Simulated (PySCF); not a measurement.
# cyclopentanecarbaldehyde (C₆H₁₀O): NMR shifts and electronic excitations in gas and solvents, part 2 of 2

PySCF 2.14.0. Atoms count from 0. The steps go on from the part before.

## (5) TDDFT and polarisability: PBE0/def2-SVPD

What the job is given:

```
{"job": {"kind": "uv", "xc": "PBE0", "basis": "def2-SVPD", "dynamic": true, "nstates": 6, "ntriplets": 0}, "charge": 0, "multiplicity": 1}
O      2.504453    -1.241332     0.718819
C      2.143119    -0.151093     0.367193
C      0.887825     0.152376    -0.411010
C     -0.021495    -1.071006    -0.615196
C     -1.221143    -0.827512     0.301129
C     -1.398840     0.687102     0.253034
C      0.033636     1.216073     0.334331
H      2.750607     0.758012     0.623974
H      1.233358     0.564057    -1.376089
H      0.518872    -2.000793    -0.387277
H     -0.351446    -1.124351    -1.664029
H     -0.977889    -1.140971     1.330840
H     -2.119421    -1.384887    -0.003792
H     -2.046106     1.084465     1.049592
H     -1.852354     0.976349    -0.710425
H      0.344287     1.276368     1.391997
H      0.149027     2.226047    -0.084613
```

Method: TDDFT PBE0/def2-SVPD, vertical, gas phase, core orbitals frozen in the response.

Output:

```text
coarse grid: 13808 points
cycle   1  E = -309.1315777324  dE =  8.220e-01  |g| = 7.464e-01  |ddm| = 5.949e+00
cycle   2  E = -308.7575665065  dE =  3.740e-01  |g| = 1.562e+00  |ddm| = 3.162e+00
cycle   3  E = -309.2492797807  dE = -4.917e-01  |g| = 1.398e-01  |ddm| = 2.394e+00
cycle   4  E = -309.2531168373  dE = -3.837e-03  |g| = 7.224e-02  |ddm| = 2.867e-01
cycle   5  E = -309.2543452915  dE = -1.228e-03  |g| = 9.481e-03  |ddm| = 1.445e-01
cycle   6  E = -309.2543650906  dE = -1.980e-05  |g| = 2.466e-03  |ddm| = 3.225e-02
cycle   7  E = -309.2543663575  dE = -1.267e-06  |g| = 8.043e-04  |ddm| = 4.936e-03
final grid: 132176 points
cycle   8  E = -309.3072208217  dE = -2.765e-05  |g| = 1.150e-02  |ddm| = 1.569e-01
cycle   9  E = -309.3071555752  dE =  6.525e-05  |g| = 2.133e-02  |ddm| = 3.979e-02
cycle  10  E = -309.3072489776  dE = -9.340e-05  |g| = 2.371e-03  |ddm| = 2.672e-02
cycle  11  E = -309.3072502248  dE = -1.247e-06  |g| = 2.347e-04  |ddm| = 3.102e-03
cycle  12  E = -309.3072502368  dE = -1.204e-08  |g| = 7.840e-05  |ddm| = 8.966e-04
cycle  13  E = -309.3072502382  dE = -1.359e-09  |g| = 2.330e-05  |ddm| = 2.009e-04
cycle  14  E = -309.3072502383  dE = -1.244e-10  |g| = 4.196e-06  |ddm| = 5.785e-05
converged SCF energy = -309.3072502383

Static polarisability (au): isotropic 71.556, principal 62.096 73.793 78.778

Singlet excitations
state   eV       nm        f      main configurations
  1   4.3786    283.2   0.00008   H->L 0.98
  2   6.9610    178.1   0.00649   H->L+1 0.90
  3   7.4090    167.3   0.01655   H-1->L 0.69, H-2->L 0.21
  4   7.5498    164.2   0.00292   H-2->L 0.40, H-4->L 0.20, H->L+2 0.20
  5   7.5531    164.2   0.03819   H->L+2 0.70, H-2->L 0.10, H-1->L 0.09
  6   7.5958    163.2   0.01771   H->L+3 0.64, H-4->L 0.11, H-2->L 0.08
```

Run time: 52 s. Hardware: 1 thread, shared host.

The orbitals next to the gap, with their largest atomic shares:

```
orbital     eV                        atoms
 HOMO−3  -9.67    C4 26 %, C3 25 %, C5 22 %
 HOMO−2  -9.45    C6 18 %, C2 14 %, C5 14 %
 HOMO−1  -9.20   C4 22 %, C3 16 %, H11 14 %
   HOMO  -7.40    O0 56 %, C1 16 %, C2 11 %
   LUMO  -0.67     C1 40 %, O0 34 %, C2 7 %
 LUMO+1   0.60      C5 10 %, C6 9 %, H8 9 %
 LUMO+2   1.14  H8 13 %, H13 11 %, H11 10 %
```

With each of the 6 states as a Gaussian band of 0.4 eV half-width at 1/e, the curve within the window shown has maxima at 165 nm (ε 3,000) L/(mol cm). Beyond the last state computed it falls off for lack of states. The curve at chosen wavelengths:

```tsv
nm	ε (L/mol/cm)
157	1360
164	2986
171	2003
178	708
184	265
191	71
198	13
205	1
212	0
219	0
225	0
232	0
239	0
246	0
253	1
260	1
266	2
273	3
280	3
287	3
294	3
301	2
307	2
314	1
321	1
328	0
```

Ground-state properties from the same run:

```
           property  computed
  dipole moment (D)      2.89
polarisability (Å³)     10.60
 HOMO–LUMO gap (eV)      6.73
      −ε(HOMO) (eV)      7.40
C6 with itself (au)      2305
```

## (6) Ultraviolet spectrum: PBE0/def2-SVPD in acetone

Settings changed since step 5:

```diff
@@ -1,2 +1,2 @@
-{"job": {"kind": "uv", "xc": "PBE0", "basis": "def2-SVPD", "dynamic": true, "nstates": 6, "ntriplets": 0}, "charge": 0, "multiplicity": 1}
+{"job": {"kind": "uv", "xc": "PBE0", "basis": "def2-SVPD", "solvent": "acetone", "nstates": 6, "ntriplets": 0}, "charge": 0, "multiplicity": 1}
 O      2.504453    -1.241332     0.718819
```

Level: TDDFT PBE0/def2-SVPD, vertical, IEF-PCM acetone (non-equilibrium linear response), core orbitals frozen in the response.

Output:

```text
coarse grid: 13808 points
cycle   1  E = -309.1509064712  dE =  8.031e-01  |g| = 7.186e-01  |ddm| = 5.948e+00
cycle   2  E = -308.8950355980  dE =  2.559e-01  |g| = 1.356e+00  |ddm| = 2.595e+00
cycle   3  E = -309.2576818747  dE = -3.626e-01  |g| = 1.199e-01  |ddm| = 1.797e+00
cycle   4  E = -309.2606252800  dE = -2.943e-03  |g| = 5.483e-02  |ddm| = 2.376e-01
cycle   5  E = -309.2613426292  dE = -7.173e-04  |g| = 7.183e-03  |ddm| = 1.097e-01
cycle   6  E = -309.2613539627  dE = -1.133e-05  |g| = 2.097e-03  |ddm| = 2.369e-02
cycle   7  E = -309.2613549062  dE = -9.435e-07  |g| = 5.832e-04  |ddm| = 3.923e-03
final grid: 132176 points
cycle   8  E = -309.3141756696  dE = -2.948e-05  |g| = 1.101e-02  |ddm| = 1.561e-01
cycle   9  E = -309.3141264638  dE =  4.921e-05  |g| = 1.916e-02  |ddm| = 3.768e-02
cycle  10  E = -309.3142021578  dE = -7.569e-05  |g| = 1.971e-03  |ddm| = 2.393e-02
cycle  11  E = -309.3142030091  dE = -8.513e-07  |g| = 2.056e-04  |ddm| = 2.523e-03
cycle  12  E = -309.3142030181  dE = -8.938e-09  |g| = 6.984e-05  |ddm| = 7.184e-04
cycle  13  E = -309.3142030192  dE = -1.111e-09  |g| = 1.952e-05  |ddm| = 1.787e-04
cycle  14  E = -309.3142030193  dE = -9.163e-11  |g| = 2.686e-06  |ddm| = 4.938e-05
converged SCF energy = -309.3142030193

Static polarisability (au): isotropic 95.737, principal 85.333 98.450 103.428

Singlet excitations
state   eV       nm        f      main configurations
  1   4.4795    276.8   0.00010   H->L 0.98
  2   7.1704    172.9   0.00618   H->L+1 0.55, H-2->L 0.20, H-1->L 0.16
  3   7.2210    171.7   0.02689   H-2->L 0.46, H->L+1 0.29, H-1->L 0.15
  4   7.2735    170.5   0.00558   H-1->L 0.66, H-2->L 0.29
  5   7.4151    167.2   0.01052   H-4->L 0.55, H-5->L 0.39
  6   7.6761    161.5   0.00786   H-3->L 0.87
```

Run time: 45 s. Hardware: 1 thread, shared host.

This run: HOMO -7.47 eV, LUMO -0.66 eV; lowest singlet 4.48 eV.

## (7) Ultraviolet spectrum: PBE0/def2-SVPD in acetonitrile

Settings changed since step 6:

```diff
@@ -1,2 +1,2 @@
-{"job": {"kind": "uv", "xc": "PBE0", "basis": "def2-SVPD", "solvent": "acetone", "nstates": 6, "ntriplets": 0}, "charge": 0, "multiplicity": 1}
+{"job": {"kind": "uv", "xc": "PBE0", "basis": "def2-SVPD", "solvent": "acetonitrile", "nstates": 6, "ntriplets": 0}, "charge": 0, "multiplicity": 1}
 O      2.504453    -1.241332     0.718819
```

Level: TDDFT PBE0/def2-SVPD, vertical, IEF-PCM acetonitrile (non-equilibrium linear response), core orbitals frozen in the response.

Output:

```text
coarse grid: 13808 points
cycle   1  E = -309.1515148935  dE =  8.025e-01  |g| = 7.178e-01  |ddm| = 5.948e+00
cycle   2  E = -308.8983845433  dE =  2.531e-01  |g| = 1.351e+00  |ddm| = 2.584e+00
cycle   3  E = -309.2579766765  dE = -3.596e-01  |g| = 1.193e-01  |ddm| = 1.785e+00
cycle   4  E = -309.2608962833  dE = -2.920e-03  |g| = 5.439e-02  |ddm| = 2.365e-01
cycle   5  E = -309.2616025659  dE = -7.063e-04  |g| = 7.118e-03  |ddm| = 1.089e-01
cycle   6  E = -309.2616136988  dE = -1.113e-05  |g| = 2.082e-03  |ddm| = 2.346e-02
cycle   7  E = -309.2616146293  dE = -9.305e-07  |g| = 5.759e-04  |ddm| = 3.885e-03
final grid: 132176 points
cycle   8  E = -309.3144340950  dE = -2.955e-05  |g| = 1.099e-02  |ddm| = 1.561e-01
cycle   9  E = -309.3143853779  dE =  4.872e-05  |g| = 1.909e-02  |ddm| = 3.762e-02
cycle  10  E = -309.3144605211  dE = -7.514e-05  |g| = 1.961e-03  |ddm| = 2.385e-02
cycle  11  E = -309.3144613637  dE = -8.426e-07  |g| = 2.051e-04  |ddm| = 2.511e-03
cycle  12  E = -309.3144613726  dE = -8.887e-09  |g| = 6.965e-05  |ddm| = 7.141e-04
cycle  13  E = -309.3144613737  dE = -1.108e-09  |g| = 1.944e-05  |ddm| = 1.785e-04
cycle  14  E = -309.3144613738  dE = -9.072e-11  |g| = 2.659e-06  |ddm| = 4.926e-05
converged SCF energy = -309.3144613738

Static polarisability (au): isotropic 96.835, principal 86.518 99.455 104.531

Singlet excitations
state   eV       nm        f      main configurations
  1   4.4840    276.5   0.00010   H->L 0.98
  2   7.1708    172.9   0.00762   H->L+1 0.48, H-2->L 0.26, H-1->L 0.18
  3   7.2191    171.7   0.02428   H-2->L 0.44, H->L+1 0.37, H-1->L 0.09
  4   7.2655    170.6   0.00654   H-1->L 0.69, H-2->L 0.24
  5   7.4092    167.3   0.01046   H-4->L 0.54, H-5->L 0.39
  6   7.6718    161.6   0.00771   H-3->L 0.86
```

Run time: 48 s. Hardware: 1 thread, shared host.

This run: HOMO -7.48 eV, LUMO -0.66 eV; lowest singlet 4.48 eV.

## (8) Side by side: NMR shifts

Shifts (ppm) of some atoms, chosen among heavy atoms and hydrogens apart, means over like atoms, with basis size and wall time:

```
                          run     C1    C2    C4    C3    H8    H9     O0  functions  time
     PBE0/pcSseg-1 in acetone  211.8  53.9  30.2  26.6  2.79  1.83  621.0        169  34 s
PBE0/pcSseg-1 in acetonitrile  212.1  54.0  30.2  26.7  2.80  1.82  619.5        169  32 s
```

The continuum's effect on the ground state:

```
     solvent      ε  polarisation energy (Eh)  μ (D)
     acetone  20.49                   -0.0080   3.60
acetonitrile  35.69                   -0.0083   3.63
```

## (9) Run by run: electronic excitations

Excitations and ground-state properties, with basis size and wall time:

```
                           run  lowest singlet (eV)  brightest (eV)      f  gap (eV)  α (Å³)  μ (D)  functions  time
                PBE0/def2-SVPD                 4.38            7.55  0.038      6.73   10.60   2.89        223  52 s
     PBE0/def2-SVPD in acetone                 4.48            7.22  0.027      6.82   14.19   3.81        223  45 s
PBE0/def2-SVPD in acetonitrile                 4.48            7.22  0.024      6.82   14.35   3.85        223  48 s
```

The continuum's effect on the ground state:

```
     solvent      ε  polarisation energy (Eh)  μ (D)
     acetone  20.49                   -0.0086   3.81
acetonitrile  35.69                   -0.0090   3.85
```

## (10) Results

The summary covers parts 1 to 2.

```
                                                                        quantity                                   value
                                                                     point group                                      C1
                                            rotational constants (main isotopes)                    5.03, 2.03, 1.69 GHz
13C shifts against TMS (PBE0/pcSseg-1, acetone, means over atoms taken as alike)             211.8, 53.9, 30.2, 26.6 ppm
 1H shifts against TMS (PBE0/pcSseg-1, acetone, means over atoms taken as alike)  9.66, 2.79, 1.83, 1.64, 1.47, 1.37 ppm
                                 17O shifts against H2O (PBE0/pcSseg-1, acetone)                               621.0 ppm
                                                 lowest singlet (PBE0/def2-SVPD)             4.38 eV (283 nm), f = 0.000
                                        brightest single state of those computed             state 5, 7.55 eV, f = 0.038
                                                        range of the shift of O0                      619.5 to 621.0 ppm
                                                     range of the lowest singlet                         4.38 to 4.48 eV
```

In words: The optimisation took 4 steps and gained 0.035 eV; among the close pairs (by a distance rule), C1–H7 changed most, from 1.110 to 1.123 Å. C1 (aldehyde carbonyl carbon) lies farthest downfield among carbon, at 211.8 ppm; low-lying n→π* states of the double bond to the heteroatom give a large paramagnetic term (-274 ppm). H7 (hydrogen on an aldehyde carbonyl carbon) lies farthest downfield among hydrogen, at 9.66 ppm; the C=O anisotropy and electron withdrawal place aldehyde protons far downfield. At PBE0/pcSseg-1: The widest tensor belongs to O0: span 1206 ppm, with a paramagnetic part of -679 ppm. The first singlet state (HOMO→LUMO 0.98) lies at 4.38 eV and is dark; of the 6 states computed, the strongest absorption comes from state 5 at 7.55 eV. States above −ε(HOMO) lie where TDDFT describes them poorly and they hang on the basis; the brightest is among them. Across the 2 runs the shift of O0 moves most, between 619.5 (PBE0/pcSseg-1 in acetonitrile) and 621.0 ppm (PBE0/pcSseg-1 in acetone). The continuum holds electrostatics alone: no hydrogen bonds to the solvent, and the gas-phase geometry is kept. The lowest singlet runs from 4.38 eV (PBE0/def2-SVPD) to 4.48 eV (PBE0/def2-SVPD in acetonitrile), while the orbital gap spans 6.73 to 6.82 eV. The lowest state need not be the same one in every run.
